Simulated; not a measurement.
Debugging a rigid scan of one bond length of ClGeH₄NSi, SMILES [Cl][GeH]1[NH][SiH2]1 (unnamed code through its Python package).

`clgeh4nsi.xyz`
```text
8

Cl   -2.03680   -1.73080    0.55740
Ge   -0.49920   -0.30040    1.03070
N    -0.37670    0.99950   -0.33600
Si    1.15970   -0.00100   -0.62860
H    -0.41030    0.38000    2.40200
H    -1.04640    0.76670   -1.05590
H     2.34950    0.66420   -0.19940
H     0.95250   -0.83540   -1.82610
```

`scan_clgeh4nsi.py`
```python
import dft as az
import numpy as np

clgeh4nsi = az.Crystal.molecule_from_extxyz("clgeh4nsi.xyz")

symbols = [site.symbol for site in clgeh4nsi.cartesian_sites]
start = np.array([site.position_ang for site in clgeh4nsi.cartesian_sites])
axis = (start[5] - start[2]) / np.linalg.norm(start[5] - start[2])
moving = [5]
lengths, energies = [0.889, 0.93, 0.97, 1.01, 1.051, 1.091, 1.132, 1.192], []
for length in lengths:
    xyz = start.copy()
    xyz[moving] += (length - np.linalg.norm(start[5] - start[2])) * axis
    point = az.Crystal.molecule()
    for symbol, place in zip(symbols, xyz):
        point = point.atom(symbol, place.tolist())
    setup = (
        point.calculation()
        .basis(gaussian="def2-SVP")
        .functional("CAM-B3LYP")
        .charge(1)
    )
    report = setup.run(threads=1).report
    energies.append(report["free_energy_ev"])
    print(f"r = {length:6.3f} A  E = {energies[-1]:.5f} eV  <S^2> = {abs(report['mean_field']['state']['spin_squared']):.3f}")

fit = np.polynomial.Polynomial.fit(lengths, np.array(energies) - min(energies), 4).convert()
roots = [r.real for r in fit.deriv().roots() if abs(r.imag) < 1e-9 and fit.deriv(2)(r.real) > 0]
r_e = min(roots, key=lambda r: abs(r - lengths[int(np.argmin(energies))]))
print(f"minimum of the fit at {r_e:.4f} A, force constant {fit.deriv(2)(r_e):.2f} eV/A^2")
```

```console
$ python scan_clgeh4nsi.py
r =  0.889 A  E = -78453.03833 eV  <S^2> = 0.750
r =  0.930 A  E = -78453.35090 eV  <S^2> = 0.750
r =  0.970 A  E = -78453.52918 eV  <S^2> = 0.750
r =  1.010 A  E = -78453.60986 eV  <S^2> = 0.750
r =  1.051 A  E = -78453.61379 eV  <S^2> = 0.750
r =  1.091 A  E = -78453.55818 eV  <S^2> = 0.750
r =  1.132 A  E = -78453.45448 eV  <S^2> = 0.750
r =  1.192 A  E = -78453.24063 eV  <S^2> = 0.750
minimum of the fit at 1.0321 A, force constant 41.13 eV/A^2
```

The script ran to its end, but the result can't be trusted. Why?

The fault: the net charge is wrong for this system. The change:

Script `scan_clgeh4nsi.py`:
```python
import dft as az
import numpy as np

clgeh4nsi = az.Crystal.molecule_from_extxyz("clgeh4nsi.xyz")

symbols = [site.symbol for site in clgeh4nsi.cartesian_sites]
start = np.array([site.position_ang for site in clgeh4nsi.cartesian_sites])
axis = (start[5] - start[2]) / np.linalg.norm(start[5] - start[2])
moving = [5]
lengths, energies = [0.889, 0.93, 0.97, 1.01, 1.051, 1.091, 1.132, 1.192], []
for length in lengths:
    xyz = start.copy()
    xyz[moving] += (length - np.linalg.norm(start[5] - start[2])) * axis
    point = az.Crystal.molecule()
    for symbol, place in zip(symbols, xyz):
        point = point.atom(symbol, place.tolist())
    setup = (
        point.calculation()
        .basis(gaussian="def2-SVP")
        .functional("CAM-B3LYP")
    )
    report = setup.run(threads=1).report
    energies.append(report["free_energy_ev"])
    print(f"r = {length:6.3f} A  E = {energies[-1]:.5f} eV  <S^2> = {abs(report['mean_field']['state']['spin_squared']):.3f}")

fit = np.polynomial.Polynomial.fit(lengths, np.array(energies) - min(energies), 4).convert()
roots = [r.real for r in fit.deriv().roots() if abs(r.imag) < 1e-9 and fit.deriv(2)(r.real) > 0]
r_e = min(roots, key=lambda r: abs(r - lengths[int(np.argmin(energies))]))
print(f"minimum of the fit at {r_e:.4f} A, force constant {fit.deriv(2)(r_e):.2f} eV/A^2")
```

The mended script runs so:

```console
$ python scan_clgeh4nsi.py
r =  0.889 A  E = -78461.24700 eV  <S^2> = 0.000
r =  0.930 A  E = -78461.54253 eV  <S^2> = 0.000
r =  0.970 A  E = -78461.70455 eV  <S^2> = 0.000
r =  1.010 A  E = -78461.76939 eV  <S^2> = 0.000
r =  1.051 A  E = -78461.75762 eV  <S^2> = 0.000
r =  1.091 A  E = -78461.68727 eV  <S^2> = 0.000
r =  1.132 A  E = -78461.56912 eV  <S^2> = 0.000
r =  1.192 A  E = -78461.33546 eV  <S^2> = 0.000
minimum of the fit at 1.0230 A, force constant 43.36 eV/A^2
```

Total energies depend on the basis set; only differences at equal settings carry meaning. The rest of the molecule is held rigid at a force-field or estimated start geometry, and the basis set is modest; single-reference methods fail as a bond breaks. The orbitals are restricted, so S² is zero by construction. Run time: 46 s on 1 thread of Arm Neoverse V1, on a shared host, peak memory 0.33 GiB.
